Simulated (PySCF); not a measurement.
**CCSD(T)/cc-pVTZ run of HBr (SMILES Br)**

What is the vertical ionisation energy of HBr at CCSD(T)/cc-pVTZ? The job is set up through a Python script.

The results are computed with PySCF 2.14.0.

4 further runs of the same task are left out: 4 set aside as unsound or not needed. Runs told in other sessions of the task aren't counted.

### Step 1. The structure to begin with

HBr: 2 atoms, total charge 0, spin state singlet. SMILES: `Br`. Geometry: relaxed at GFN2-xTB.

Bond lengths: Br1–H2 1.401 Å.

### Step 2. A single-point energy at CCSD(T)/cc-pVTZ

The input, calc.py:

```python
from pyscf import gto, cc

mol = gto.Mole()
mol.atom = '''
Br    -1.124198     0.406197    -0.568505
H      1.124198    -0.406197     0.568505
'''
mol.unit = 'bohr'
mol.charge = 0
mol.spin = 0
mol.basis = 'cc-pvtz'
mol.verbose = 4
mol.max_memory = 1860
mol.build()

calc0 = mol.RHF()
calc0.conv_tol = 1e-10
calc0.kernel()
if not calc0.converged:
    calc0 = calc0.newton().run(calc0.mo_coeff, calc0.mo_occ)

mycc = cc.CCSD(calc0, frozen=9)
mycc.kernel()
e_t = mycc.ccsd_t()
e_tot = mycc.e_tot + e_t
print('E(%s) = %.9f' % ('CCSD(T)', e_tot))
```

The run is started by

```console
$ OMP_NUM_THREADS=1 python calc.py
```

Standard output:

```text
PySCF version 2.14.0

[INPUT] num. atoms = 2
[INPUT] num. electrons = 36
[INPUT] charge = 0
[INPUT] spin (= nelec alpha-beta = 2S) = 0
[INPUT] symmetry False subgroup None
[INPUT] Mole.unit = bohr
[INPUT] Symbol           X                Y                Z      unit          X                Y                Z       unit  Magmom
[INPUT]  1 Br    -0.594899962162   0.214950195544  -0.300839890294 AA   -1.124198000000   0.406197000000  -0.568505000000 Bohr   0.0
[INPUT]  2 H      0.594899962162  -0.214950195544   0.300839890294 AA    1.124198000000  -0.406197000000   0.568505000000 Bohr   0.0

nuclear repulsion = 13.2211468360671
number of shells = 16
number of NR pGTOs = 127
number of NR cGTOs = 57
basis = cc-pvtz
ecp = {}

******** <class 'pyscf.scf.hf.RHF'> ********
method = RHF
initial guess = minao
damping factor = 0
level_shift factor = 0
DIIS = <class 'pyscf.scf.diis.CDIIS'>
diis_start_cycle = 1
diis_space = 8
diis_damp = 0
SCF conv_tol = 1e-10
SCF conv_tol_grad = None
SCF max_cycles = 50
direct_scf = True
direct_scf_tol = 1e-13
Set gradient conv threshold to 1e-05
Initial guess from minao.
init E= -2571.91771683778
  HOMO = -0.398763055491177  LUMO = 0.0659845772277157  gap/eV = 12.64643
cycle= 1 E= -2573.03284371221  delta_E= -1.12  |g|= 0.198  |ddm|= 0.962
  HOMO = -0.428787880234583  LUMO = 0.0935168997338289  gap/eV = 14.21264
cycle= 2 E= -2573.04675350632  delta_E= -0.0139  |g|= 0.0698  |ddm|= 0.204
  HOMO = -0.435016137544382  LUMO = 0.109385360090919  gap/eV = 14.81392
cycle= 3 E= -2573.04820000179  delta_E= -0.00145  |g|= 0.0163  |ddm|= 0.0502
  HOMO = -0.434190010436503  LUMO = 0.112139066214986  gap/eV = 14.86637
cycle= 4 E= -2573.04836087759  delta_E= -0.000161  |g|= 0.00534  |ddm|= 0.0199
  HOMO = -0.434558752143541  LUMO = 0.112401217595106  gap/eV = 14.88354
cycle= 5 E= -2573.04837806862  delta_E= -1.72e-05  |g|= 0.00153  |ddm|= 0.00674
  HOMO = -0.434433347505651  LUMO = 0.112441358528789  gap/eV = 14.88122
cycle= 6 E= -2573.04837947061  delta_E= -1.4e-06  |g|= 0.000249  |ddm|= 0.00222
  HOMO = -0.434509925700552  LUMO = 0.112421101700027  gap/eV = 14.88275
cycle= 7 E= -2573.04837950716  delta_E= -3.65e-08  |g|= 3.96e-05  |ddm|= 0.000437
  HOMO = -0.434499873153681  LUMO = 0.112425711309745  gap/eV = 14.88260
cycle= 8 E= -2573.04837950784  delta_E= -6.84e-10  |g|= 5.52e-06  |ddm|= 5.99e-05
  HOMO = -0.434501222403474  LUMO = 0.112425721062194  gap/eV = 14.88264
cycle= 9 E= -2573.04837950786  delta_E= -1.14e-11  |g|= 7.49e-07  |ddm|= 1.15e-05
  HOMO = -0.434501098868746  LUMO = 0.112425822111668  gap/eV = 14.88264
Extra cycle  E= -2573.04837950786  delta_E= -1.36e-12  |g|= 2.46e-07  |ddm|= 9.25e-07
converged SCF energy = -2573.04837950786

******** <class 'pyscf.cc.ccsd.CCSD'> ********
CC2 = 0
CCSD nocc = 9, nmo = 48
frozen orbitals 9
max_cycle = 50
direct = 0
conv_tol = 1e-07
conv_tol_normt = 1e-05
diis_space = 6
diis_start_cycle = 0
diis_start_energy_diff = 1e+09
Init t2, MP2 energy = -2573.28604483739  E_corr(MP2) -0.23766532953244
Init E_corr(CCSD) = -0.237665329532462
cycle = 1  E_corr(CCSD) = -0.245660852348993  dE = -0.00799552282  norm(t1,t2) = 0.0304466
cycle = 2  E_corr(CCSD) = -0.250583860339623  dE = -0.00492300799  norm(t1,t2) = 0.00893616
cycle = 3  E_corr(CCSD) = -0.251455167816554  dE = -0.000871307477  norm(t1,t2) = 0.00313889
cycle = 4  E_corr(CCSD) = -0.251667391178847  dE = -0.000212223362  norm(t1,t2) = 0.000647703
cycle = 5  E_corr(CCSD) = -0.251624924526907  dE = 4.24666519e-05  norm(t1,t2) = 0.000151846
cycle = 6  E_corr(CCSD) = -0.251621382852368  dE = 3.54167454e-06  norm(t1,t2) = 2.71225e-05
cycle = 7  E_corr(CCSD) = -0.251622883051407  dE = -1.50019904e-06  norm(t1,t2) = 9.50955e-06
cycle = 8  E_corr(CCSD) = -0.25162283463574  dE = 4.84156672e-08  norm(t1,t2) = 2.14281e-06
CCSD converged
E(CCSD) = -2573.300002342493  E_corr = -0.2516228346357402
CCSD(T) correction = -0.00827287898741324
E(CCSD(T)) = -2573.308275221
```

Wall time 1.3 s (1 thread of AMD EPYC 9R45 (Zen 5), shared host); peak memory 0.17 GiB.

### Step 3. The doublet cation

The input, input.py:

```python
from pyscf import gto, scf, cc

molecule = gto.M(
    atom='Br -0.594900 0.214950 -0.300840; H 0.594900 -0.214950 0.300840',
    charge=1,
    spin=1,
    verbose=3,
    max_memory=1860,
    basis='cc-pvtz',
)

mf = scf.UHF(molecule)
mf.conv_tol = 1e-10
mf.kernel()
if not mf.converged:
    mf = mf.newton().run(mf.mo_coeff, mf.mo_occ)

mycc = cc.CCSD(mf, frozen=9)
mycc.kernel()
e_t = mycc.ccsd_t()
e_tot = mycc.e_tot + e_t
print('E(%s) = %.9f' % ('CCSD(T)', e_tot))
```

The run is started by

```console
$ OMP_NUM_THREADS=1 python input.py
```

Standard output:

```text
converged SCF energy = -2572.65559596402  <S^2> = 0.76009028  2S+1 = 2.010065
E(UCCSD) = -2572.873302938126  E_corr = -0.2177069741074085
UCCSD(T) correction = -0.00649765124721335
E(CCSD(T)) = -2572.879800589
```

It took 3.6 s on 1 thread of AMD EPYC 9R45 (Zen 5), shared host; peak memory 0.32 GiB.

### Step 4. What came out

At CCSD(T)/cc-pVTZ, 9 core orbitals frozen:

| quantity | value |
| --- | --- |
| singlet HBr: total energy | -2573.30828 Eh |
| singlet HBr: dipole moment (Hartree–Fock density) | 1.01 D |
| singlet HBr: HOMO energy (Hartree–Fock orbitals) | -11.82 eV |
| singlet HBr: LUMO energy (Hartree–Fock orbitals) | 3.06 eV |
| singlet HBr: HOMO–LUMO gap (Hartree–Fock orbitals) | 14.88 eV |
| singlet HBr: correlation energy (9 core orbitals frozen) | -259.9 mEh |
| singlet HBr: (T) correction | -8.27 mEh |
| singlet HBr: T1 diagnostic | 0.005 |
| doublet cation: total energy | -2572.87980 Eh |
| doublet cation: HOMO energy (Hartree–Fock orbitals) (highest over α and β) | -20.79 eV |
| doublet cation: LUMO energy (Hartree–Fock orbitals) (lowest over α and β) | -9.70 eV |
| doublet cation: correlation energy (9 core orbitals frozen) | -224.2 mEh |
| doublet cation: (T) correction | -6.50 mEh |
| doublet cation: ⟨S²⟩ of the reference determinant | 0.760 |
| doublet cation: T1 diagnostic | 0.006 |
| vertical ionisation energy (to the doublet cation) | 11.659 eV |

In words: Removing an electron at fixed nuclei costs 11.66 eV (269 kcal/mol). The triples (singlet HBr) make up 3.2 % of the correlation energy. The triples (doublet cation) make up 2.9 % of the correlation energy.
